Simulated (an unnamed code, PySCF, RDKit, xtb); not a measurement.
# InHOF2: ranking a sample of isomers, part 2 of 2

A sample of isomers of InHOF2 is drawn. Aim: find which of them has the lowest free energy at 298.15 K, then its properties. The sample is small against all isomers, and the most stable one of this formula need not be in it. One structure proposed beforehand is put among the starts (marked given), to see whether the search confirms or beats it.

xtb, the unnamed code and PySCF; isolated molecules. Earlier steps stand in the parts before.

**12. Free energies and the winner**

Energies in kcal/mol from c141ar; G adds the thermal terms to the CCSD(T)/def2-TZVP energy.

```csv
label,SMILES,spin,PBE0-D4/def2-SVP,HF/def2-TZVP,MP2/def2-TZVP,CCSD(T)/def2-TZVP,G,share at equilibrium,T1
c141ar,[OH][In]([F])[F] ‡,singlet,0.0,0.0,0.0,0.0,0.0,100.0 %,0.018
c141art,[F][In][F].[OH] ‡,triplet,57.8,40.5,77.6,70.7,68.2,< 0.1 %,0.019
```

‡ marks the bonded skeleton alone, with all bonds drawn single: no Lewis structure was assigned that passes a check against the bond lengths.

Lowest found: c141ar, `[OH][In]([F])[F]` ‡, a singlet of point group Cs. Bond lengths: F1–In3 1.938 Å, F2–In3 1.948 Å, In3–O4 1.974 Å, O4–H5 0.966 Å. Angles: F1–In3–F2 115.9°, F1–In3–O4 122.7°, F2–In3–O4 121.4°, In3–O4–H5 110.5°.

```xyz
5

F     1.6305   -1.3046    1.1065
F    -1.0013   -1.6206   -0.8489
In    0.2103   -0.4369    0.1137
O    -0.0145    1.5237    0.0661
H    -0.7750    1.7647   -0.4789
```

‡ marks the bonded skeleton alone, with all bonds drawn single: no Lewis structure was assigned that passes a check against the bond lengths.

**13. Density, orbitals and dipole (PBE0/def2-TZVPD)**

File input.yaml:

```yaml
crystal:
  periodic: [false, false, false]
  atoms:
    - {symbol: F, position_ang: [1.630497, -1.304596, 1.106487]}
    - {symbol: F, position_ang: [-1.001323, -1.620621, -0.848880]}
    - {symbol: In, position_ang: [0.210338, -0.436876, 0.113749]}
    - {symbol: O, position_ang: [-0.014518, 1.523742, 0.066142]}
    - {symbol: H, position_ang: [-0.774995, 1.764651, -0.478899]}
basis:
  gaussian:
    orbitals: def2-TZVPD
hamiltonian:
  xc: pbe0
output: {forces: true, orbitals: {seedname: orbitals}}
```

On the command line:

```sh
$ dft run input.yaml --threads 2 --pin off --max-ram 5220MiB --events-out events.jsonl --progress --plain --runs-dir runs
```

The program printed, cut to the lines that bear on the results:

```text
Warning: RAYON_NUM_THREADS=2 ignored (pool sized by the plan → 2); use --threads N
Functional definition: PBE0
  name "PBE0"
[...]
1142 factors; their error is unknown
[...]
mean field -12668.85662648 eV, -465.5718937636 hartree, gradient 3.5e-5 eV, S^2 0.000000; 0 other end points of the search recorded, 0 dependent functions left out
[...]
reference -12668.85666862 eV, -465.5718953125 hartree; 24, 24 occupied and 161, 161 virtual orbitals, 1142 factors
Total energy: -12668.85666862 eV, -465.5718953125 hartree
Atom 0 at     1.630497    -1.304596     1.106487 Å, force    -0.250398     0.147014    -0.175396 eV/Å
Atom 1 at    -1.001323    -1.620621    -0.848880 Å, force     0.189809     0.179327     0.150430 eV/Å
Atom 2 at     0.210338    -0.436876     0.113749 Å, force     0.024188     0.051420     0.020887 eV/Å
Atom 3 at    -0.014518     1.523742     0.066142 Å, force    -0.099363    -0.351167    -0.094212 eV/Å
Atom 4 at    -0.774995     1.764651    -0.478899 Å, force     0.135764    -0.026594     0.098291 eV/Å
Dipole moment:    -0.218509     0.359605    -0.139157 e Å
```

Run time: 6 s. Hardware: 2 threads of Intel Xeon Platinum 8375C at 2.90GHz (Ice Lake), shared host.

**14. Frequencies after a tight-binding relaxation (GFN2-xTB)**

File start.xyz:

```xyz
5
c141ar
F      1.630497    -1.304596     1.106487
F     -1.001323    -1.620621    -0.848880
In     0.210338    -0.436876     0.113749
O     -0.014518     1.523742     0.066142
H     -0.774995     1.764651    -0.478899
```

On the command line:

```sh
$ xtb start.xyz --gfn 2 --ohess tight
```

The program printed, cut to the lines that bear on the results:

```text
* xtb version 6.7.1
[...]
          :  # basis functions                  23          :
[...]
          :  # electrons                        24          :
[...]
          :  Hamiltonian                  GFN2-xTB          :
[...]
          :  net charge                          0          :
          :  unpaired electrons                  0          :
[...]
   *** convergence criteria satisfied after 11 iterations ***
[...]
   *** GEOMETRY OPTIMIZATION CONVERGED AFTER 7 ITERATIONS ***
[...]
   *** convergence criteria satisfied after 3 iterations ***
[...]
         ::                     SUMMARY                     ::
         :::::::::::::::::::::::::::::::::::::::::::::::::::::
         :: total energy             -15.319771069514 Eh    ::
         :: gradient norm              0.000096230840 Eh/a0 ::
         :: HOMO-LUMO gap              2.993024290572 eV    ::
         ::.................................................::
         :: SCC energy               -15.342850046954 Eh    ::
         :: -> isotropic ES            0.066836256562 Eh    ::
         :: -> anisotropic ES          0.000495799822 Eh    ::
         :: -> anisotropic XC         -0.003211678456 Eh    ::
         :: -> dispersion             -0.001754939074 Eh    ::
         :: repulsion energy           0.023078977440 Eh    ::
         :: add. restraining           0.000000000000 Eh    ::
         :: total charge              -0.000000000000 e     ::
         :::::::::::::::::::::::::::::::::::::::::::::::::::::
[...]
        12        2.0000           -0.5096717             -13.8689 (HOMO)
        13                         -0.3996801             -10.8758 (LUMO)
[...]
     #   Z          covCN         q      C6AA      α(0)
     1   9 F        0.688    -0.217    11.431     3.992
     2   9 F        0.687    -0.254    11.829     4.061
     3  49 In       2.209     0.516   312.276    37.204
     4   8 O        1.558    -0.403    20.974     6.179
     5   1 H        0.886     0.359     0.560     1.171
[...]
          | TOTAL ENERGY              -15.319771069514 Eh   |
          | TOTAL ENTHALPY            -15.298450146822 Eh   |
          | TOTAL FREE ENERGY         -15.337882031796 Eh   |
          | GRADIENT NORM               0.000096256183 Eh/α |
[...]
```

**15. Electronic excitations (TD-CAM-B3LYP/def2-SVPD)**

An in-house driver calls PySCF's response routines at TD-CAM-B3LYP/def2-SVPD; it has no typed input.

The program printed:

```text
coarse grid: 26344 points
cycle   1  E = -464.9174977461  dE = -2.103e+01  |g| = 1.644e+00  |ddm| = 1.246e+01
cycle   2  E = -465.2568624178  dE = -3.394e-01  |g| = 1.056e+00  |ddm| = 4.659e+00
cycle   3  E = -465.4199702943  dE = -1.631e-01  |g| = 1.509e-01  |ddm| = 1.294e+00
cycle   4  E = -465.4227536893  dE = -2.783e-03  |g| = 8.813e-02  |ddm| = 1.512e-01
cycle   5  E = -465.4241870166  dE = -1.433e-03  |g| = 1.188e-02  |ddm| = 8.841e-02
cycle   6  E = -465.4242191306  dE = -3.211e-05  |g| = 8.941e-03  |ddm| = 2.373e-02
cycle   7  E = -465.4242393959  dE = -2.027e-05  |g| = 8.682e-04  |ddm| = 9.250e-03
cycle   8  E = -465.4242400099  dE = -6.139e-07  |g| = 2.204e-04  |ddm| = 2.885e-03
final grid: 53832 points
cycle   9  E = -465.4242390093  dE = -2.706e-07  |g| = 2.671e-04  |ddm| = 1.329e-03
cycle  10  E = -465.4242390042  dE =  5.027e-09  |g| = 3.613e-04  |ddm| = 5.622e-04
cycle  11  E = -465.4242390274  dE = -2.316e-08  |g| = 4.526e-05  |ddm| = 2.746e-04
cycle  12  E = -465.4242390281  dE = -7.444e-10  |g| = 1.510e-05  |ddm| = 8.094e-05
converged SCF energy = -465.4242390281

Static polarisability (au): isotropic 34.939, principal 27.557 36.045 41.214

Singlet excitations
state   eV       nm        f      main configurations
  1   5.1466    240.9   0.01413   H->L 0.97
  2   6.0854    203.7   0.11895   H-1->L 0.83, H->L+1 0.09
  3   6.4654    191.8   0.02546   H-2->L 0.84
  4   6.4659    191.8   0.00043   H-3->L 0.94
  5   6.7720    183.1   0.01056   H-4->L 0.83
  6   6.9072    179.5   0.04893   H-5->L 0.94
  7   7.5864    163.4   0.01104   H-1->L+1 0.98
  8   7.6275    162.5   0.08184   H-6->L 0.44, H->L+1 0.33, H-3->L+1 0.09

Triplet excitations (Tamm-Dancoff, eV): 4.6538 4.9746 5.9313
```

The roots found:

```csv
excited state,energy (eV),strength
1,5.147,0.0141
2,6.085,0.1190
3,6.465,0.0255
4,6.466,0.0004
5,6.772,0.0106
6,6.907,0.0489
7,7.586,0.0110
8,7.628,0.0818
```

**16. The cation at the same geometry (PBE0/def2-TZVPD)**

input.yaml, as its differences from that of step 13:

```diff
@@ -9,6 +9,5 @@
 basis:
-  gaussian:
-    orbitals: def2-TZVPD
-hamiltonian:
-  xc: pbe0
-output: {forces: true, orbitals: {seedname: orbitals}}
+  gaussian: {orbitals: def2-TZVPD}
+total_charge: 1
+magnetization: {spin_polarized: true, initial_magnetization: 1}
+hamiltonian: {xc: pbe0}
```

On the command line:

```sh
$ dft run input.yaml --threads 2 --pin off --max-ram 5220MiB --events-out events.jsonl --progress --plain --runs-dir runs
```

The program printed, cut to the lines that bear on the results:

```text
Warning: RAYON_NUM_THREADS=2 ignored (pool sized by the plan → 2); use --threads N
[... 2 set-up lines as earlier in the session ...]
[...]
1142 factors; their error is unknown
[...]
mean field -12656.72833072 eV, -465.1261871152 hartree, gradient 6.9e-6 eV, S^2 0.755059; 9 other end points of the search recorded, 0 dependent functions left out
reference -12656.72837223 eV, -465.1261886409 hartree; 24, 23 occupied and 161, 162 virtual orbitals, 1142 factors
Total energy: -12656.72837223 eV, -465.1261886409 hartree
```

It took 48 s on 2 threads of Intel Xeon Platinum 8375C at 2.90GHz (Ice Lake), shared host; peak memory 0.73 GiB.

Difference from the parent: 12.13 eV.

**17. The anion at the same geometry (PBE0/def2-TZVPD)**

File input.yaml:

```yaml
crystal:
  periodic: [false, false, false]
  atoms:
    - symbol: F
      position_ang: [1.630497, -1.304596, 1.106487]
    - symbol: F
      position_ang: [-1.001323, -1.620621, -0.848880]
    - symbol: In
      position_ang: [0.210338, -0.436876, 0.113749]
    - symbol: O
      position_ang: [-0.014518, 1.523742, 0.066142]
    - symbol: H
      position_ang: [-0.774995, 1.764651, -0.478899]
basis:
  gaussian: {orbitals: def2-TZVPD}
hamiltonian: {xc: pbe0}
scf: {lower_state_search: off}
total_charge: -1
magnetization: {spin_polarized: true, initial_magnetization: 1}
```

On the command line:

```sh
$ dft run input.yaml --threads 2 --pin off --max-ram 5220MiB --events-out events.jsonl --progress --plain --runs-dir runs
```

The program printed, cut to the lines that bear on the results:

```text
Warning: RAYON_NUM_THREADS=2 ignored (pool sized by the plan → 2); use --threads N
[... 2 set-up lines as earlier in the session ...]
[...]
1142 factors; their error is unknown
[...]
mean field -12670.06620603 eV, -465.6163449923 hartree, gradient 8.9e-6 eV, S^2 0.751765; 0 other end points of the search recorded, 0 dependent functions left out
reference -12670.06625092 eV, -465.6163466421 hartree; 25, 24 occupied and 160, 161 virtual orbitals, 1142 factors
Total energy: -12670.06625092 eV, -465.6163466421 hartree
Checks for a lower state left out: stability, starts, cluster_reference, orbital_swaps, neighbouring_geometries, increment
```

It took 5.4 s on 2 threads of Intel Xeon Platinum 8375C at 2.90GHz (Ice Lake), shared host.

Parent less the species with the added electron: 1.21 eV.

**18. The triplet at the same geometry (PBE0/def2-TZVPD)**

File input.yaml:

```yaml
basis:
  gaussian: {orbitals: def2-TZVPD}
crystal:
  periodic: [false, false, false]
  atoms:
    - {symbol: F, position_ang: [1.630497, -1.304596, 1.106487]}
    - {symbol: F, position_ang: [-1.001323, -1.620621, -0.848880]}
    - {symbol: In, position_ang: [0.210338, -0.436876, 0.113749]}
    - {symbol: O, position_ang: [-0.014518, 1.523742, 0.066142]}
    - {symbol: H, position_ang: [-0.774995, 1.764651, -0.478899]}
magnetization: {spin_polarized: true, initial_magnetization: 2}
hamiltonian: {xc: pbe0}
```

On the command line:

```sh
$ dft run input.yaml --threads 2 --pin off --max-ram 5220MiB --events-out events.jsonl --progress --plain --runs-dir runs
```

The program printed, cut to the lines that bear on the results:

```text
Warning: RAYON_NUM_THREADS=2 ignored (pool sized by the plan → 2); use --threads N
[... 2 set-up lines as earlier in the session ...]
[...]
1142 factors; their error is unknown
[...]
mean field -12664.12749553 eV, -465.3981014068 hartree, gradient 3.1e-6 eV, S^2 2.004357; 10 other end points of the search recorded, 0 dependent functions left out
reference -12664.12755342 eV, -465.3981035344 hartree; 25, 23 occupied and 160, 162 virtual orbitals, 1142 factors
Total energy: -12664.12755342 eV, -465.3981035344 hartree
```

Wall time 41 s (2 threads of Intel Xeon Platinum 8375C at 2.90GHz (Ice Lake), shared host); peak memory 0.75 GiB.

It lies 4.73 eV above the singlet.

**19. Stability of the closed-shell solution (PBE0/def2-SVP)**

File mol.xyz:

```xyz
5

F      1.630497    -1.304596     1.106487
F     -1.001323    -1.620621    -0.848880
In     0.210338    -0.436876     0.113749
O     -0.014518     1.523742     0.066142
H     -0.774995     1.764651    -0.478899
```

File input.py:

```python
# F2HInO
from pyscf import gto, dft

mol = gto.M(
    atom='mol.xyz',
    ecp={'In': 'def2-svp'},
    charge=0,
    basis='def2-svp',
    max_memory=3720,
    verbose=3,
)

calc0 = dft.RKS(mol)
calc0.xc = 'pbe0'
calc0 = calc0.density_fit(auxbasis='def2-universal-jkfit')
calc0.max_cycle = 100
calc0.grids.level = 3
calc0.kernel()
if not calc0.converged:
    calc0 = calc0.newton().run(calc0.mo_coeff, calc0.mo_occ)

energy = calc0.e_tot
print('E(%s) = %.9f' % ('PBE0', energy))
mo_i, mo_e, stable_i, stable_e = calc0.stability(internal=True, external=True, return_status=True)
print('stable: internal', stable_i, 'external', stable_e)
```

On the command line:

```sh
$ OMP_NUM_THREADS=2 python input.py
```

The program printed:

```text
converged SCF energy = -465.201129926527
E(PBE0) = -465.201129927
<class 'pyscf.df.df_jk.DFRKS'> wavefunction is stable in the internal stability analysis
<class 'pyscf.df.df_jk.DFRKS'> wavefunction is stable in the real -> complex stability analysis
<class 'pyscf.df.df_jk.DFRKS'> wavefunction is stable in the RHF/RKS -> UHF/UKS stability analysis
stable: internal True external True
```

**20. Outcome**

What follows sums up all 2 parts.

```
                                                   quantity                                                                             value
                                     lowest structure found                                                   [OH][In]([F])[F] ‡, singlet, Cs
                                              next finalist                             [F][In][F].[OH] ‡, triplet, 68.2 kcal/mol higher in G
                  share at equilibrium, among the finalists                                                                           100.0 %
                                                     funnel  3 starts, 1 minima at GFN2-xTB, 2 screening runs, 1 rescued, 3 relaxed, 2 ranked
harmonic wavenumbers, lowest and highest (PBE0-D4/def2-SVP)                                                                 110 and 3872 cm⁻¹
                        rotational constants, same geometry                                                      0.1642, 0.1544, 0.07957 cm⁻¹
                            dipole moment (PBE0/def2-TZVPD)                                                                            2.13 D
                              HOMO energy (PBE0/def2-TZVPD)                                                                          -9.71 eV
                              LUMO energy (PBE0/def2-TZVPD)                                                                          -3.08 eV
                            HOMO–LUMO gap (PBE0/def2-TZVPD)                                                                           6.63 eV
                 lowest excitation (TD-CAM-B3LYP/def2-SVPD)                                                               5.15 eV (f = 0.014)
        lowest triplet excitation, same level, Tamm-Dancoff                                                                           4.65 eV
                                 vertical ionisation energy                                                                          12.13 eV
                                 vertical electron affinity                                                                           1.21 eV
                              vertical triplet less singlet                                                                          +4.73 eV
```

What this shows: `[OH][In]([F])[F]` ‡ comes out lowest. The margin of 68.2 kcal/mol over the next finalist is beyond the usual error of the last level; it says nothing of structures that weren't ranked. Spin-orbit coupling, which matters for elements this heavy, is left out. The structure proposed beforehand is the winner. Lowest found is not proven lowest: the search is finite, and each finalist counts with one conformer. Only 1 drawn pattern was tried, so whole families of isomers are missing, and the result ranks this sample alone.

‡ marks the bonded skeleton alone, with all bonds drawn single: no Lewis structure was assigned that passes a check against the bond lengths.
